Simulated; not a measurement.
# Ti4N3O: further runs on a relaxed guess, part 2 of 2

Aim: for this structure of Ti4N3O, compute bands, density of states and charges, tighten the relaxation and test it by its phonons.

DFT PBE, scalar-relativistic, plane waves, PAW. The steps go on from the part before.

**4. Phonons on a q mesh**

input.yaml

```yaml
crystal:
  lattice:
    - [3.0116816617, 0.0, 0.0]
    - [0.0, 3.0116816617, 0.0]
    - [0.0, 0.0, 8.5310815845]
  atoms:
    - { symbol: Ti, position: [0.0, 0.0, 0.7400678741] }
    - { symbol: Ti, position: [0.5, 0.5, 0.0] }
    - { symbol: Ti, position: [0.0, 0.0, 0.2599321259] }
    - { symbol: Ti, position: [0.5, 0.5, 0.5] }
    - { symbol: "N", position: [0.5, 0.5, 0.248335256] }
    - { symbol: "N", position: [0.0, 0.0, 0.5] }
    - { symbol: "N", position: [0.5, 0.5, 0.751664744] }
    - { symbol: O, position: [0.0, 0.0, 0.0] }
basis:
  ecutwfc: 420
kpoints:
  mp_grid: { grid: [12, 12, 6] }
hamiltonian:
  xc: pbe
scf:
  occupations: { method: fermi_dirac, width: 0.15 }
output:
  eigenvalues: true
phonons:
  method: dfpt
  eigenvectors: true
  qmesh: [2, 2, 1]
  temperatures: { t_max: 1000, t_step: 100 }
  qpath:
    path:
      - [[0.0, 0.0, 0.0], [0.0, 0.5, 0.0], [0.5, 0.5, 0.0], [0.0, 0.0, 0.0], [0.0, 0.0, 0.5], [0.0, 0.5, 0.5], [0.5, 0.5, 0.5], [0.0, 0.0, 0.5]]
      - [[0.0, 0.5, 0.0], [0.0, 0.5, 0.5]]
      - [[0.5, 0.5, 0.0], [0.5, 0.5, 0.5]]
    npoints: 8
```

Command:

```sh
$ dft run input.yaml --threads 1 --pin off --max-ram 2560MiB --backend cpu --events-out ev --progress --plain --runs-dir out
```

The program printed:

```text
Warning: RAYON_NUM_THREADS=1 ignored (pool sized by the plan → 1); use --threads N
band count auto-derived: 44 (N_el = 69.0; filled up to band 35; 43 by the electrons, moments and atoms)
Engine: dft, aarch64-unknown-linux-gnu
Pseudopotentials: kind: paw
Pseudopotential: Ti, paw, valence charge 12, recommended cutoff 420 eV (normal), Ti.paw
Pseudopotential: N, paw, valence charge 5, recommended cutoff 420 eV (normal), N.paw
Pseudopotential: O, paw, valence charge 6, recommended cutoff 420 eV (normal), O.paw
Functional definition: PBE
  parameter kappa = 0.804
  parameter beta = 0.06672455060314922
  exchange = pbe_x(kappa = kappa, mu = beta*pi^2/3)
  correlation = pbe_c(beta = beta)
Crystal: 8 atoms, lattice volume = 77.379 Å³
Basis set: ecut = 420 eV, 1477 PW (Γ), exchange–correlation on 48×48×120 points (8 copies of the dense FFT grid, shifted against one another)
Bands: 44, of which v1, the nominal top of the filled ones, is band 35 counted from 1 (34 counted from 0)
Symmetry: 16 space group operations
k-points: 112 of 864
Non-local potential: Ti, projectors of the file, l = 0: 3, l = 1: 2, l = 2: 3, l = 3: 1
Non-local potential: N, projectors of the file, l = 0: 2, l = 1: 2, l = 2: 1
Non-local potential: O, projectors of the file, l = 0: 2, l = 1: 2, l = 2: 1
PAW form: soft (Blöchl's): semilocal exchange-correlation on the pseudo side does not see the compensation charge
PAW one-centre angular grid: Ti, 590 points (default); XC on 64 Gauss nodes
PAW one-centre angular grid: N, 110 points (default); XC on 64 Gauss nodes
PAW one-centre angular grid: O, 110 points (default); XC on 64 Gauss nodes
Initial density: superposition of atomic densities (neutral atoms: chi_scale 0, normalization atom), corrected by the library's trained network
Initial wavefunctions: pseudopotential atomic-orbital guess
Functional: x = pbe(κ = 0.804, μ = 0.2195149727645171), c = pbe(β = 0.06672455060314922)
SCF iter   1: F=—  HF=-11730.835791 eV  |F-HF|=—  |Δ(HF+E_count)|=         —  Δρ=5.24e-3  dr2=6.49e-2  ethr=1.77e-3  ⟨swp⟩=5.8  Hψ=40788  notcnv=0
automatic band count: the SCF goes on with 53 bands, as 44 were too few: they end inside the smearing window of the response
preconditioner: auto → Kerker (q_TF=auto, 2.677 Å⁻¹)  [metal: Δε(μ)=0.009 eV  Ē_g=10.147 eV  σ=0.150 eV  W_gap=0.02  n_scr=26 (ndim 8)  ℏωp=25.7 eV  f_vac=0.000  D(μ)=4.09/eV (n_scr^D=48)]
SCF iter   2: F=—  HF=-11730.833075 eV  |F-HF|=—  |Δ(HF+E_count)|=   2.72e-3  Δρ=2.74e-3  dr2=2.20e-2  ethr=9.40e-5  ⟨swp⟩=1.0  Hψ=6832  notcnv=0
SCF iter   3: F=—  HF=-11730.832135 eV  |F-HF|=—  |Δ(HF+E_count)|=   9.40e-4  Δρ=3.90e-4  dr2=5.15e-4  ethr=3.19e-5  ⟨swp⟩=1.0  Hψ=5914  notcnv=0
SCF iter   4: F=—  HF=-11730.832104 eV  |F-HF|=—  |Δ(HF+E_count)|=   3.07e-5  Δρ=1.25e-4  dr2=1.54e-5  ethr=7.46e-7  ⟨swp⟩=1.0  Hψ=5916  notcnv=0
SCF iter   5: F=—  HF=-11730.832100 eV  |F-HF|=—  |Δ(HF+E_count)|=   4.31e-6  Δρ=2.68e-5  dr2=2.06e-6  ethr=2.23e-8  ⟨swp⟩=2.0  Hψ=6632  notcnv=0
SCF iter   6: F=—  HF=-11730.832100 eV  |F-HF|=—  |Δ(HF+E_count)|=   3.53e-7  Δρ=8.83e-6  dr2=2.30e-7  ethr=2.98e-9  ⟨swp⟩=1.9  Hψ=6233  notcnv=0
SCF iter   7: F=—  HF=-11730.832100 eV  |F-HF|=—  |Δ(HF+E_count)|=   2.18e-8  Δρ=3.22e-6  dr2=1.36e-8  ethr=3.33e-10  ⟨swp⟩=1.2  Hψ=5948  notcnv=0
SCF iter   8: F=—  HF=-11730.832100 eV  |F-HF|=—  |Δ(HF+E_count)|=   1.99e-9  Δρ=8.72e-7  dr2=9.17e-10  ethr=1.98e-11  ⟨swp⟩=2.4  Hψ=8045  notcnv=0
SCF iter   9: F=—  HF=-11730.832100 eV  |F-HF|=—  |Δ(HF+E_count)|=  1.73e-10  Δρ=2.42e-7  dr2=1.91e-10  ethr=1.33e-12  ⟨swp⟩=2.0  Hψ=8838  notcnv=0
SCF iter  10: F=-11730.832100 eV  HF=-11730.832100 eV  |F-HF|=9.09e-12  |Δ(HF+E_count)|=  1.46e-11  Δρ=6.67e-8  dr2=7.09e-12  ethr=1.00e-12  ⟨swp⟩=5.0  Hψ=22184  notcnv=0
SCF 1 converged in 10 iterations: F = -11730.832100 eV  dr2 = 7.09e-12
phonons: the bands overlap, so this run is a metal and interpolates without the dipole-dipole term. If the crystal is really an insulator or semiconductor, its LO-TO splitting is missing
NSCF: frozen V_eff on 112 k-points
WARN: eigensolver did not converge (k=110): 1 band(s) unlocked after 20 sweeps at ethr=1.27e-12 eV (storage-precision floor; scheduled 1.00e-12 eV) (lowest unlocked band 52, counted from 0; max residual 5.61e-6 eV among the unlocked bands, 5.61e-6 eV over every band; other slots of this pass that fall short are told together in one closing line; warning suppressed until the next SCF loop or pass starts)
NSCF: frozen V_eff on 196 k-points
DFPT response loops at q = (0, 0, 0) (fractional): preconditioner auto → Kerker (q_TF=auto, 2.677 Å⁻¹) (partly filled bands, converged f_vac=0.000); β = 1.00, the filter's whole step (`scf.mixing.beta` (0.50) is not read by the response loops under this deck's `scf.mixing.preconditioner`; to damp them name `kerker` or `kerker_dos`, under which they read `scf.mixing.beta`, and type it under 1.00, their step now; both keys bind the ground state too); Broyden in place of MSR1
the response loops of the zone centre start from zero, take more passes and end by a threshold: the memory limit or budget leaves too little room for the subspace of the ground state's own states beside the solves, or none could be made (phonons.method)
NSCF: frozen V_eff on 392 k-points
DFPT response loops at q = (0, -0.5, 0) (fractional): mixed as the last ones told, above
phonons.qmesh, q = [0.0000, -0.5000, 0.0000]: its response loops start from zero, take more passes and end by a threshold: the memory limit or budget leaves too little room for the subspace of the ground state's own states beside the solves, or none could be made (phonons.method)
```

Run time: 41 min. Hardware: 1 thread of Arm Neoverse V2, shared host.

Time ran out before the run ended; nothing from it is used below.

**5. Linear response at Γ**

input.yaml, as its differences from that of step 4:

```diff
@@ -27,9 +27 @@
   eigenvectors: true
-  qmesh: [2, 2, 1]
-  temperatures: { t_max: 1000, t_step: 100 }
-  qpath:
-    path:
-      - [[0.0, 0.0, 0.0], [0.0, 0.5, 0.0], [0.5, 0.5, 0.0], [0.0, 0.0, 0.0], [0.0, 0.0, 0.5], [0.0, 0.5, 0.5], [0.5, 0.5, 0.5], [0.0, 0.0, 0.5]]
-      - [[0.0, 0.5, 0.0], [0.0, 0.5, 0.5]]
-      - [[0.5, 0.5, 0.0], [0.5, 0.5, 0.5]]
-    npoints: 8
```

Command:

```sh
$ dft run input.yaml --threads 1 --pin off --max-ram 2560MiB --backend cpu --events-out ev --progress --plain --runs-dir out
```

The program printed:

```text
Warning: RAYON_NUM_THREADS=1 ignored (pool sized by the plan → 1); use --threads N
band count auto-derived: 44 (N_el = 69.0; filled up to band 35; 43 by the electrons, moments and atoms)
zone centre: on kpoints.mp_grid the ground state, and the responses unless they are solved on pairs of k-points, stand on 196 of the mesh's 864 k-points, reduced under 4 symmetry operations, with k and −k counted as one. Each operation leaves every solved displacement unchanged or reverses it
[... 10 set-up lines as earlier in the session ...]
Crystal: 8 atoms, lattice volume = 77.379 Å³
Basis set: ecut = 420 eV, 1477 PW (Γ), exchange–correlation on 48×48×120 points (8 copies of the dense FFT grid, shifted against one another)
Bands: 44, of which v1, the nominal top of the filled ones, is band 35 counted from 1 (34 counted from 0)
[... 1 set-up line as earlier in the session ...]
k-points: 196 of 864 (irreducible under 4 space group operations, time reversal used)
[... 10 set-up lines as earlier in the session ...]
SCF iter   1: F=—  HF=-11730.835761 eV  |F-HF|=—  |Δ(HF+E_count)|=         —  Δρ=5.24e-3  dr2=6.49e-2  ethr=1.77e-3  ⟨swp⟩=5.7  Hψ=71517  notcnv=0
automatic band count: the SCF goes on with 53 bands, as 44 were too few: they end inside the smearing window of the response
preconditioner: auto → Kerker (q_TF=auto, 2.677 Å⁻¹)  [metal: Δε(μ)=0.009 eV  Ē_g=10.147 eV  σ=0.150 eV  W_gap=0.02  n_scr=26 (ndim 8)  ℏωp=25.7 eV  f_vac=0.000  D(μ)=4.09/eV (n_scr^D=48)]
SCF iter   2: F=—  HF=-11730.833075 eV  |F-HF|=—  |Δ(HF+E_count)|=   2.69e-3  Δρ=2.74e-3  dr2=2.20e-2  ethr=9.40e-5  ⟨swp⟩=1.0  Hψ=11956  notcnv=0
SCF iter   3: F=—  HF=-11730.832135 eV  |F-HF|=—  |Δ(HF+E_count)|=   9.40e-4  Δρ=3.90e-4  dr2=5.18e-4  ethr=3.19e-5  ⟨swp⟩=1.0  Hψ=10344  notcnv=0
SCF iter   4: F=—  HF=-11730.832105 eV  |F-HF|=—  |Δ(HF+E_count)|=   2.99e-5  Δρ=1.26e-4  dr2=1.55e-5  ethr=7.50e-7  ⟨swp⟩=1.0  Hψ=10348  notcnv=0
SCF iter   5: F=—  HF=-11730.832100 eV  |F-HF|=—  |Δ(HF+E_count)|=   4.89e-6  Δρ=2.71e-5  dr2=2.07e-6  ethr=2.24e-8  ⟨swp⟩=2.0  Hψ=11664  notcnv=0
SCF iter   6: F=—  HF=-11730.832100 eV  |F-HF|=—  |Δ(HF+E_count)|=   2.08e-8  Δρ=8.93e-6  dr2=2.36e-7  ethr=3.00e-9  ⟨swp⟩=1.9  Hψ=10920  notcnv=0
SCF iter   7: F=—  HF=-11730.832100 eV  |F-HF|=—  |Δ(HF+E_count)|=   2.28e-8  Δρ=3.26e-6  dr2=1.41e-8  ethr=3.42e-10  ⟨swp⟩=1.2  Hψ=10397  notcnv=0
SCF iter   8: F=—  HF=-11730.832100 eV  |F-HF|=—  |Δ(HF+E_count)|=   2.03e-9  Δρ=8.94e-7  dr2=9.46e-10  ethr=2.04e-11  ⟨swp⟩=2.4  Hψ=14165  notcnv=0
SCF iter   9: F=—  HF=-11730.832100 eV  |F-HF|=—  |Δ(HF+E_count)|=  1.86e-10  Δρ=2.44e-7  dr2=1.90e-10  ethr=1.37e-12  ⟨swp⟩=2.0  Hψ=15393  notcnv=0
SCF iter  10: F=-11730.832100 eV  HF=-11730.832100 eV  |F-HF|=7.28e-12  |Δ(HF+E_count)|=  1.09e-11  Δρ=6.80e-8  dr2=7.86e-12  ethr=1.00e-12  ⟨swp⟩=5.1  Hψ=38843  notcnv=0
SCF 1 converged in 10 iterations: F = -11730.832100 eV  dr2 = 7.86e-12
DFPT response loops at Γ: preconditioner auto → Kerker (q_TF=auto, 2.677 Å⁻¹) (partly filled bands, converged f_vac=0.000); β = 1.00, the filter's whole step (`scf.mixing.beta` (0.50) is not read by the response loops under this deck's `scf.mixing.preconditioner`; to damp them name `kerker` or `kerker_dos`, under which they read `scf.mixing.beta`, and type it under 1.00, their step now; both keys bind the ground state too); Broyden in place of MSR1
the response loops of the zone centre start from zero, take more passes and end by a threshold: the memory limit or budget leaves too little room for the subspace of the ground state's own states beside the solves, or none could be made (phonons.method)
```

Run time: 14 min. Hardware: 1 thread of Arm Neoverse V2, shared host.

The run hit its time limit, so its numbers aren't used.

**6. Outcome**

This closing draws on all 2 parts.

```
                 quantity                                           value
                      gap                                    none (metal)
states at the Fermi level                            4.09 per eV per cell
            Bader charges  Ti +1.67 to +1.71, N -1.79 to -1.77, O -1.45 e
```

**Reading.** It comes out metallic. Of the projected weight within 0.25 eV of the Fermi level, the largest part is Ti 3d (87 %). Bader charges reach 1.8 e, so charge transfer in this metal is strong. Spin polarisation is off in the runs that give these values; a magnetic solution could lie lower.
